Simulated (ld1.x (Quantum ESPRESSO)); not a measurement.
**Ytterbium: generating and testing a PAW potential**

Task: generate the file, and judge it by its errors in other configurations, its logarithmic derivatives, its ghosts and its cutoff.

The numbers are computed with ld1.x (Quantum ESPRESSO) 7.5 (PBE, scalar-relativistic, spin-unpolarised reference atom).

### Step 1. The design

Typed settings, in words:

| Property | Result |
| --- | --- |
| element | ytterbium (Yb, Z = 70) |
| type | PAW |
| frozen core | [Kr] 4d10 |
| valence charge | 24 |
| reference configuration | 4f13 5s2 5p6 5d0 6s0 6p0 (charge +3) |
| partial waves | 5s (bound): rcut 1.55, rcutus 1.70 bohr; 6s (bound, empty): rcut 1.55, rcutus 1.70 bohr; 5p (bound): rcut 1.75, rcutus 2.20 bohr; 6p (bound, empty): rcut 1.75, rcutus 2.20 bohr; 5d (bound, empty): rcut 2.40, rcutus 2.95 bohr; 5d channel at -0.7 Ry: rcut 2.40, rcutus 2.95 bohr; 4f (bound): rcut 0.50, rcutus 0.70 bohr; 4f channel at -2.25 Ry: rcut 0.50, rcutus 0.70 bohr |
| local potential | all-electron potential smoothed inside 2.20 bohr (lloc = -1) |
| core correction | a·sin(br)/r model core inside 0.50 bohr |
| augmentation charge | BESSEL, radius 0.50 bohr |

An earlier all-electron run gives the scale for the radii.

All-electron outer shells of the reference configuration (PBE, scalar-relativistic, ld1.x):

| shell | level (eV) | outermost node (bohr) | outermost maximum (bohr) |
| --- | --- | --- | --- |
| 4p | -372.32 | 0.26 | 0.48 |
| 4d | -211.82 | 0.24 | 0.49 |
| 5s | -85.77 | 0.58 | 1.07 |
| 5p | -57.10 | 0.62 | 1.21 |
| 4f | -36.00 | – | 0.48 |
| 5d | -25.06 | 0.70 | 1.67 |
| 6s | -24.25 | 1.41 | 2.66 |
| 6p | -18.02 | 1.66 | 3.16 |

### Step 2. The generation run

Yb.in reads:

```
 &input
   title='Yb', zed=70., rel=1, dft='PBE', iswitch=3,
   config='[Xe] 4f13 5d0 6s0 6p0',
   nld=4, rlderiv=3.20, eminld=-8.0, emaxld=5.0, deld=0.04
 /
 &inputp
   pseudotype=3, lpaw=.true., tm=.true., lloc=-1, rcloc=2.20,
   nlcc=.true., rcore=0.50,
   which_augfun='BESSEL', rmatch_augfun=0.50,
   file_pseudopw='Yb.UPF', file_wfcaegen='ae.wfc', file_wfcncgen='nc.wfc', file_beta='beta', file_chi='chi', file_wfcusgen='us.wfc'
 /
8
5S  1  0   2.00   0.00  1.55  1.70  0.0
6S  2  0   0.00   0.00  1.55  1.70  0.0
5P  2  1   6.00   0.00  1.75  2.20  0.0
6P  3  1   0.00   0.00  1.75  2.20  0.0
5D  3  2   0.00   0.00  2.40  2.95  0.0
5D  3  2   0.00  -0.70  2.40  2.95  0.0
4F  4  3  13.00   0.00  0.50  0.70  0.0
4F  4  3   0.00  -2.25  0.50  0.70  0.0
 &test
   configts(1)='4f13 5s2 5p6 5d0 6s0 6p0'
 /
```

Command:

```sh
$ ld1.x < Yb.in > Yb.out
```

What the program wrote to Yb.out (without the banner and most projector matrices):

```text
     Program LD1 v.7.5
     --------------------------- All-electron run ----------------------------

     Yb
     scalar relativistic calculation

     atomic number is 70.00
     dft =PBE   lsd =0 sic =0 latt =0  beta=0.20 tr2=1.0E-14
     Exchange-correlation= PBE
                           (   1   4   3   4   0   0   0)
     mesh =1269 r(mesh) =  99.63413 a.u. xmin = -7.00 dx = 0.01250
     1 Ry =  13.60569312 eV, c = 137.03599908

     n l     nl                  e(Ry)          e(Ha)          e(eV)
     1 0     1S 1( 2.00)     -4503.9404     -2251.9702    -61279.2304
     2 0     2S 1( 2.00)      -765.1420      -382.5710    -10410.2879
     2 1     2P 1( 6.00)      -674.5713      -337.2856     -9178.0100
     3 0     3S 1( 2.00)      -174.4276       -87.2138     -2373.2087
     3 1     3P 1( 6.00)      -147.1312       -73.5656     -2001.8225
     4 0     4S 1( 2.00)       -36.3303       -18.1651      -494.2986
     4 1     4P 1( 6.00)       -27.3648       -13.6824      -372.3170
     3 2     3D 1(10.00)      -113.9212       -56.9606     -1549.9766
     5 0     5S 1( 2.00)        -6.3040        -3.1520       -85.7699
     5 1     5P 1( 6.00)        -4.1969        -2.0984       -57.1011
     4 2     4D 1(10.00)       -15.5685        -7.7843      -211.8207
     4 3     4F 1(13.00)        -2.6456        -1.3228       -35.9946
     5 2     5D 1( 0.00)        -1.8420        -0.9210       -25.0614
     6 0     6S 1( 0.00)        -1.7821        -0.8910       -24.2465
     6 1     6P 1( 0.00)        -1.3243        -0.6621       -18.0177

     final scf error:  1.3E-15 reached in  30 iterations

     Etot =  -28116.284060 Ry,  -14058.142030 Ha, -382541.532677 eV

     Ekin =   30645.250653 Ry,   15322.625326 Ha,  416949.876062 eV
     Encl =  -69052.856072 Ry,  -34526.428036 Ha, -939511.968983 eV
     Eh   =   10874.793109 Ry,    5437.396555 Ha,  147959.097822 eV
     Exc  =    -583.471750 Ry,    -291.735875 Ha,   -7938.537578 eV

     normalization and overlap integrals

     s(1S/1S) =  1.000000  <r> =   0.0197  <r2> =    0.0005  r(max) =   0.0123
     s(2S/2S) =  1.000000  <r> =   0.0833  <r2> =    0.0082  r(max) =   0.0708
     s(2P/2P) =  1.000000  <r> =   0.0741  <r2> =    0.0067  r(max) =   0.0572
     s(3S/3S) =  1.000000  <r> =   0.2167  <r2> =    0.0537  r(max) =   0.1997
     s(3P/3P) =  1.000000  <r> =   0.2162  <r2> =    0.0542  r(max) =   0.1972
     s(4S/4S) =  1.000000  <r> =   0.4875  <r2> =    0.2684  r(max) =   0.4557
     s(4P/4P) =  1.000000  <r> =   0.5177  <r2> =    0.3050  r(max) =   0.4790
     s(3D/3D) =  1.000000  <r> =   0.1961  <r2> =    0.0451  r(max) =   0.1595
     s(5S/5S) =  1.000000  <r> =   1.1859  <r2> =    1.5811  r(max) =   1.0661
     s(5P/5P) =  1.000000  <r> =   1.3901  <r2> =    2.1888  r(max) =   1.2080
     s(4D/4D) =  1.000000  <r> =   0.5587  <r2> =    0.3623  r(max) =   0.4912
     s(4F/4F) =  1.000000  <r> =   0.7321  <r2> =    0.7014  r(max) =   0.4790
     s(5D/5D) =  1.000000  <r> =   2.0510  <r2> =    4.8623  r(max) =   1.6720
     s(6S/6S) =  1.000000  <r> =   2.8874  <r2> =    9.2801  r(max) =   2.6552
     s(6P/6P) =  1.000000  <r> =   3.4532  <r2> =   13.3107  r(max) =   3.1629

     ------------------------ End of All-electron run ------------------------

     --------------------- Generating PAW atomic setup --------------------

      Generating local potential from pseudized AE potential:
      Matching radius rcloc =   2.2000

      Local pseudo, rcloc= 2.174 Estimated cut-off energy=     4.86 Ry

      Computing core charge for nlcc:

       r > 0.50 : true rho core
       r < 0.50 : rho core = a sin(br)/r    a= 111.67  b=   4.45

      Integrated core pseudo-charge :  22.13
      Wfc-us  5S rcutus= 1.693  Estimated cut-off energy=    18.63 Ry
      Wfc-us  6S rcutus= 1.693  Estimated cut-off energy=    36.36 Ry
      Wfc-us  5P rcutus= 2.174  Estimated cut-off energy=    18.09 Ry
      Wfc-us  6P rcutus= 2.174  Estimated cut-off energy=    33.81 Ry
      Wfc-us  5D rcutus= 2.934  Estimated cut-off energy=    13.82 Ry
      Wfc-us  5D rcutus= 2.934  Estimated cut-off energy=    24.33 Ry
      Wfc-us  4F rcutus= 0.706  Estimated cut-off energy=   312.27 Ry
      Wfc-us  4F rcutus= 0.706  Estimated cut-off energy=   313.74 Ry

     Required augmentation: BESSEL   radius:    0.500000
     Suggested rho cutoff for augmentation: 609.61 Ry

     Estimated PAW energy =-1007.707135 Ryd

     The PAW screened D coefficients
     5.85258     2.62555     0.00000     0.00000     0.00000     0.00000
     0.00000     0.00000
     2.62555     1.13106     0.00000     0.00000     0.00000     0.00000
     0.00000     0.00000
     0.00000     0.00000    -0.56234     0.92858     0.00000     0.00000
     0.00000     0.00000
     0.00000     0.00000     0.92858     0.48850     0.00000     0.00000
     0.00000     0.00000
     0.00000     0.00000     0.00000     0.00000    -0.62194     0.17712
     0.00000     0.00000
     0.00000     0.00000     0.00000     0.00000     0.17712     0.05768
     0.00000     0.00000
     0.00000     0.00000     0.00000     0.00000     0.00000     0.00000
   -24.62976   -15.96702
     0.00000     0.00000     0.00000     0.00000     0.00000     0.00000
   -15.96702   -10.36698

     The PAW descreened D coefficients (US)
    -9.76846    -4.12189     0.00000     0.00000     0.00000     0.00000
     0.00000     0.00000
    -4.12189    -1.92996     0.00000     0.00000     0.00000     0.00000
     0.00000     0.00000
     0.00000     0.00000     1.08208    -5.17869     0.00000     0.00000
     0.00000     0.00000
     0.00000     0.00000    -5.17869    -6.61994     0.00000     0.00000
     0.00000     0.00000
     0.00000     0.00000     0.00000     0.00000     7.78436    -2.69592
     0.00000     0.00000
     0.00000     0.00000     0.00000     0.00000    -2.69592   -11.81621
     0.00000     0.00000
     0.00000     0.00000     0.00000     0.00000     0.00000     0.00000
   -22.79038   -14.74505
     0.00000     0.00000     0.00000     0.00000     0.00000     0.00000
   -14.74505    -9.55483

     ------------------- End of pseudopotential generation -------------------

     [... the all-electron block is printed once more ...]


     Computing logarithmic derivative in   3.18284
     Computing logarithmic derivative in   3.18284
     Computing the partial wave expansion
     R is outside the sphere for l=    0 j= 0.00
     R is outside the sphere for l=    0 j= 0.00
     R is outside the sphere for l=    1 j= 0.00
     R is outside the sphere for l=    1 j= 0.00
     R is outside the sphere for l=    2 j= 0.00
     R is outside the sphere for l=    2 j= 0.00
     R is outside the sphere for l=    3 j= 0.00
     R is outside the sphere for l=    3 j= 0.00

     ---------------------- Testing the pseudopotential ----------------------

     Yb
     scalar relativistic calculation

     atomic number is 70.00   valence charge is 24.00
     dft = SLA  PW   PBX  PBC   lsd =0 sic =0 latt =0  beta=0.20 tr2=1.0E-14
     mesh =1269 r(mesh) =  99.63413 xmin = -7.00 dx = 0.01250

     n l     nl             e AE (Ry)        e PS (Ry)    De AE-PS (Ry)
     4 3     4F   1(13.00)       -2.64555       -2.64555       -0.00000
     1 0     5S   1( 2.00)       -6.30397       -6.30397       -0.00000
     2 1     5P   1( 6.00)       -4.19685       -4.19685       -0.00000
     3 2     5D   1( 0.00)       -1.84198       -1.84198       -0.00000
     2 0     6S   1( 0.00)       -1.78208       -1.78208       -0.00000
     3 1     6P   1( 0.00)       -1.32428       -1.32427       -0.00000

     eps = 7.1E-15  iter =  6

     Etot =  -28116.284060 Ry,  -14058.142030 Ha, -382541.532677 eV
     Etotps = -1007.707127 Ry,    -503.853563 Ha,  -13710.553922 eV

     Ekin =     884.867944 Ry,     442.433972 Ha,   12039.241699 eV
     Encl =   -1736.004903 Ry,    -868.002451 Ha,  -23619.549964 eV
     Ehrt =     426.901581 Ry,     213.450791 Ha,    5808.291907 eV
     Ecxc =    -583.471749 Ry,    -291.735875 Ha,   -7938.537565 eV
     (Ecc =     -82.558076 Ry,     -41.279038 Ha,   -1123.259846 eV)

     ---------------------- End of pseudopotential test ----------------------
```

Run time: 3.1 s. Hardware: 1 thread of AMD EPYC 7R13, shared host. This counts the later configuration tests of the new file too.

All-electron and pseudo partial waves u(r) = r·R(r), from the program's wave files:

```
r (bohr)   4f AE   4f PS    6s AE    6s PS
   0.148  0.3117  0.0417  -0.1521  -0.2115
   0.295  0.9281  0.4197   0.1335  -0.3918
   0.443  1.1739  0.9915   0.1937  -0.5196
   0.590  1.1336  1.1325  -0.0511  -0.5798
   0.738  0.9905  0.9905  -0.2760  -0.5712
   0.885  0.8335  0.8335  -0.3686  -0.5023
   1.033  0.6901  0.6901  -0.3408  -0.3869
   1.180  0.5689  0.5689  -0.2340  -0.2432
   1.328  0.4676  0.4676  -0.0857  -0.0846
   1.475  0.3847  0.3847   0.0735   0.0746
   1.623  0.3163  0.3163   0.2270   0.2270
   1.770  0.2605  0.2605   0.3620   0.3620
   1.918  0.2144  0.2144   0.4751   0.4751
   2.065  0.1769  0.1769   0.5633   0.5633
   2.213  0.1459  0.1459   0.6284   0.6284
   2.360  0.1206  0.1206   0.6715   0.6715
   2.508  0.0995  0.0995   0.6957   0.6957
   2.655  0.0823  0.0823   0.7033   0.7033
   2.802  0.0681  0.0681   0.6971   0.6971
   2.950  0.0562  0.0562   0.6796   0.6796
   3.098  0.0463  0.0463   0.6533   0.6533
   3.245  0.0382  0.0382   0.6208   0.6208
   3.393  0.0314  0.0314   0.5835   0.5835
   3.540  0.0259  0.0259   0.5439   0.5439
   3.688  0.0212  0.0212   0.5027   0.5027
   3.835  0.0174  0.0174   0.4617   0.4617
```

### Step 3. Transferability test

Yb.test.in reads:

```
 &input
   title='Yb', zed=70., rel=1, dft='PBE', iswitch=2,
   config='[Xe] 4f13 5d0 6s0 6p0'
 /
 &test
   file_pseudo='Yb.UPF', nconf=8,
   configts(1)='4f13 5s2 5p6 5d0 6s0 6p0',
   configts(2)='4f14 5s2 5p6 5d0 6s2 6p0',
   configts(3)='4f14 5s2 5p6 5d0 6s1 6p0',
   configts(4)='4f14 5s2 5p6 5d0 6s0 6p0',
   configts(5)='4f14 5s2 5p6 5d0 6s1 6p1',
   configts(6)='4f14 5s2 5p6 5d1 6s0 6p0',
   configts(7)='4f14 5s1 5p6 5d0 6s2 6p0',
   configts(8)='4f12 5s2 5p6 5d0 6s0 6p0'
 /
```

Command:

```sh
$ ld1.x < Yb.test.in > Yb.test.out
```

Yb.test.out, the pseudopotential blocks:

```text
     ---------------------- Testing the pseudopotential ----------------------

     Yb
     scalar relativistic calculation

     atomic number is 70.00   valence charge is 24.00
     dft =SLA  PW   PBX  PBC   lsd =0 sic =0 latt =0  beta=0.20 tr2=1.0E-14
     mesh =1269 r(mesh) =  99.63413 xmin = -7.00 dx = 0.01250

     n l     nl             e AE (Ry)        e PS (Ry)    De AE-PS (Ry)
     4 3     4F   1(13.00)       -2.64555       -2.64555       -0.00000
     1 0     5S   1( 2.00)       -6.30397       -6.30397       -0.00000
     2 1     5P   1( 6.00)       -4.19685       -4.19685       -0.00000
     3 2     5D   1( 0.00)       -1.84198       -1.84198       -0.00000
     2 0     6S   1( 0.00)       -1.78208       -1.78208       -0.00000
     3 1     6P   1( 0.00)       -1.32428       -1.32427       -0.00000

     eps = 2.4E-15  iter = 11

     Etot =  -28116.284060 Ry,  -14058.142030 Ha, -382541.532677 eV
     Etotps = -1007.707132 Ry,    -503.853566 Ha,  -13710.553998 eV

     Ekin =     884.867889 Ry,     442.433945 Ha,   12039.240953 eV
     Encl =   -1736.004857 Ry,    -868.002428 Ha,  -23619.549339 eV
     Ehrt =     426.901585 Ry,     213.450792 Ha,    5808.291958 eV
     Ecxc =    -583.471750 Ry,    -291.735875 Ha,   -7938.537571 eV
     (Ecc =     -82.558076 Ry,     -41.279038 Ha,   -1123.259846 eV)

     ---------------------- End of pseudopotential test ----------------------
```

7 tests gave no usable energy difference (4f14 5s2 5p6 5d0 6s2 6p0; 4f14 5s2 5p6 5d0 6s1 6p0; 4f14 5s2 5p6 5d0 6s0 6p0; 4f14 5s2 5p6 5d0 6s1 6p1; others); the test run stopped with "negative rho".

### Step 4. Scattering by logarithmic derivatives

Taken from the files of the generation run. The phase is arctan(r·u′/u) with u = r·R, unwrapped, with energies in Ry. A pole is an energy at which the radial function vanishes at the test radius. The pseudo phase is shifted by a multiple of π to meet the all-electron one at the reference energy. Levels narrower than the energy grid can be missing from the poles. Left out: s, p, d, where the overlap operator is not positive , so their phases aren't trusted. The last column is the largest difference on the grid between −1 and +1 Ry.

| channel | radius (bohr) | reference (Ry) | poles AE | poles PS | window around the reference with phases within 0.05 rad (Ry) | largest difference near zero (rad) |
| --- | --- | --- | --- | --- | --- | --- |
| f | 3.18 | -2.65 | -2.66, 1.09 | -2.66, 1.09 | below 2.8 | 0.001 |

Phases (rad) along the scan:

```
E (Ry)    f AE    f PS
 -8.00   1.453   1.453
 -7.52   1.448   1.448
 -7.04   1.444   1.444
 -6.56   1.438   1.438
 -6.08   1.433   1.433
 -5.60   1.426   1.426
 -5.12   1.417   1.417
 -4.64   1.408   1.408
 -4.16   1.396   1.396
 -3.68   1.381   1.381
 -3.20   1.362   1.362
 -2.72   1.311   1.311
 -2.24  -1.830  -1.830
 -1.76  -1.888  -1.888
 -1.28  -1.994  -1.994
 -0.80  -2.273  -2.273
 -0.32  -3.409  -3.408
  0.16  -4.365  -4.364
  0.64  -4.607  -4.606
  1.12  -4.719  -4.717
  1.60  -4.801  -4.798
  2.08  -4.893  -4.887
  2.56  -5.062  -5.042
  3.04  -5.709  -5.572
  3.52  -7.248  -7.135
  4.00  -7.606  -7.573
  4.48  -7.722  -7.704
  4.96  -7.783  -7.769
```

### Step 5. Plane-wave convergence, by spherical Bessel functions

This step uses the generator's waves and projectors in a separate script. Basis: spherical Bessel functions vanishing at 20 bohr, q² up to the cutoff; potential fixed at the reference.

No cutoffs are read. The overlap operator is not positive in s, p, d (lowest eigenvalue -2699.113), so the test is not defined there. The ghost test is not conclusive.

### Step 6. What came out

```
                                                quantity                        value
                                                 cutoffs               not determined
                                            bound ghosts               not determined
                                     configuration tests  no usable energy difference
largest phase difference near zero energy, channels read                    0.001 rad
         lowest eigenvalue of the overlap (Bessel basis)                -2699.113 (s)
```

The overlap operator is not positive definite in s, p, d, so a plane-wave run would break down once the basis is large enough. The test run broke off, so later configurations gave nothing; no test gave an energy difference. No cutoffs are read. Ghosts could not be judged. Near zero energy the phases of the channels with partial waves that could be evaluated agree within 0.001 rad. These are tests on the free atom; a crystal test is still owed.
